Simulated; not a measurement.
# SiGeO4: one candidate of a structure search

The task: take a trial cell of SiGeO4 to zero force and stress.

Program: an electronic-structure code. Level of theory: DFT PBE, scalar-relativistic, plane waves, PAW. These are calculated values, not measurements.

### Step 1. The system as given

The structure is orthorhombic, space group C222_1 (No. 20). The conventional cell has a = 6.608 Å, b = 6.608 Å, c = 6.480 Å, α = 90.00°, β = 90.00°, γ = 90.00°. Si (site symmetry 2) is surrounded by 4 O at 1.51 to 1.52 Å. Around Ge (site symmetry 2) lie 4 O at 1.51 to 1.52 Å. O (site symmetry 1) has 1 Ge at 1.51 Å and 1 Si at 1.52 Å as nearest neighbours. O (site symmetry 1) has 1 Si at 1.51 Å and 1 Ge at 1.52 Å as nearest neighbours.

As a file:

```cif
data_structure
_symmetry_space_group_name_H-M 'C222_1'
_symmetry_Int_Tables_number 20
_cell_length_a 6.6076
_cell_length_b 6.6076
_cell_length_c 6.4802
_cell_angle_alpha 90.000
_cell_angle_beta 90.000
_cell_angle_gamma 90.000
_cell_volume 282.93
loop_
_atom_site_label
_atom_site_type_symbol
_atom_site_symmetry_multiplicity
_atom_site_Wyckoff_symbol
_atom_site_fract_x
_atom_site_fract_y
_atom_site_fract_z
_atom_site_occupancy
Si1 Si 4 a 0.30325 0.50000 0.50000 1
Ge1 Ge 4 b 0.00000 0.30325 0.25000 1
O1 O 8 c 0.82569 0.43607 0.18204 1
O2 O 8 c 0.93607 0.17431 0.43204 1
```

The start is an ordering of an alloy on its end members' structure types: elements ordered on the sites of the SiO2 type, Si/Ge on Si (C222_1, No. 20).

### Step 2. The guess as it stands, on a coarse mesh

Input file input.yaml:

```yaml
crystal:
  lattice:
    - [3.30380077, -3.30380077, 0.0]
    - [3.30380077, 3.30380077, 0.0]
    - [0.0, 0.0, 6.48021526]
  atoms:
    - { symbol: Si, position: [0.80324656, 0.19675344, 0.75] }
    - { symbol: Si, position: [0.19675344, 0.80324656, 0.25] }
    - { symbol: Ge, position: [0.30324656, 0.30324656, 0.5] }
    - { symbol: Ge, position: [0.69675344, 0.69675344, 0.0] }
    - { symbol: O, position: [0.26175761, 0.61038709, 0.43204159] }
    - { symbol: O, position: [0.73824239, 0.38961291, 0.93204159] }
    - { symbol: O, position: [0.38961291, 0.73824239, 0.06795841] }
    - { symbol: O, position: [0.11038709, 0.23824239, 0.68204159] }
    - { symbol: O, position: [0.61038709, 0.26175761, 0.56795841] }
    - { symbol: O, position: [0.23824239, 0.11038709, 0.31795841] }
    - { symbol: O, position: [0.76175761, 0.88961291, 0.81795841] }
    - { symbol: O, position: [0.88961291, 0.76175761, 0.18204159] }
basis:
  ecutwfc: 420
kpoints:
  mp_grid: { grid: [4, 4, 4] }
hamiltonian:
  xc: pbe
scf:
  occupations: { method: gaussian, width: 0.1 }
  lower_state_search: "off"
output:
  forces: true
  stress: true
  eigenvalues: true
```

Command:

```console
$ dft run input.yaml --threads 1 --pin off --max-ram 2560MiB --backend cpu --events-out ev --progress --plain --runs-dir out
```

Standard output (excerpt; [...] marks lines left out):

```text
Warning: RAYON_NUM_THREADS=1 ignored (pool sized by the plan → 1); use --threads N
[...]
Pseudopotentials: kind: paw
Pseudopotential: Si, paw, valence charge 4, recommended cutoff 420 eV (normal), Si.paw
Pseudopotential: Ge, paw, valence charge 14, recommended cutoff 420 eV (normal), Ge.paw
Pseudopotential: O, paw, valence charge 6, recommended cutoff 420 eV (normal), O.paw
Functional definition: PBE
[...]
Crystal: 12 atoms, lattice volume = 141.464 Å³
Basis set: ecut = 420 eV, 2749 PW (Γ), exchange–correlation on 64×64×90 points (8 copies of the dense FFT grid, shifted against one another)
Bands: 54, of which v1, the nominal top of the filled ones, is band 42 counted from 1 (41 counted from 0)
Symmetry: 4 space group operations
[...]
E sigma→0 (E₀):  -14394.205325 eV
Fermi energy:    7.316787 eV
[...]
--- Forces (eV/Å), atoms counted from 1 ---
  atom   1  Si     0.00000000    -0.23381539     0.00000000
  atom   2  Si     0.00000000     0.23381539     0.00000000
  atom   3  Ge    -0.31825150     0.00000000     0.00000000
  atom   4  Ge     0.31825150     0.00000000     0.00000000
  atom   5  O      6.41537605     7.33382671    -0.04074025
  atom   6  O     -6.41537605    -7.33382671    -0.04074025
  atom   7  O     -6.41537605     7.33382671     0.04074025
  atom   8  O     -3.55038947     0.77542909     8.79936849
[...]
--- Stress (GPa, compression-positive) ---
       91.115654       0.000000       0.000000
        0.000000      91.338273       0.000000
        0.000000       0.000000      93.942762
  P = ⅓ Tr σ = 92.1322 GPa (921.322 kbar)
--- Band table (eV; the first three rows and the last of 21) ---
[...]
```

It took 12 s on 1 thread of Intel Xeon at 2.70GHz, shared host; peak memory 0.43 GiB.

From the probe: pressure 92.1 GPa, largest force 9.74 eV/Å, gap on this mesh 6.51 eV. A guess like this is first relaxed loosely on the coarse mesh.

(Part 1 of 3 ends here.)
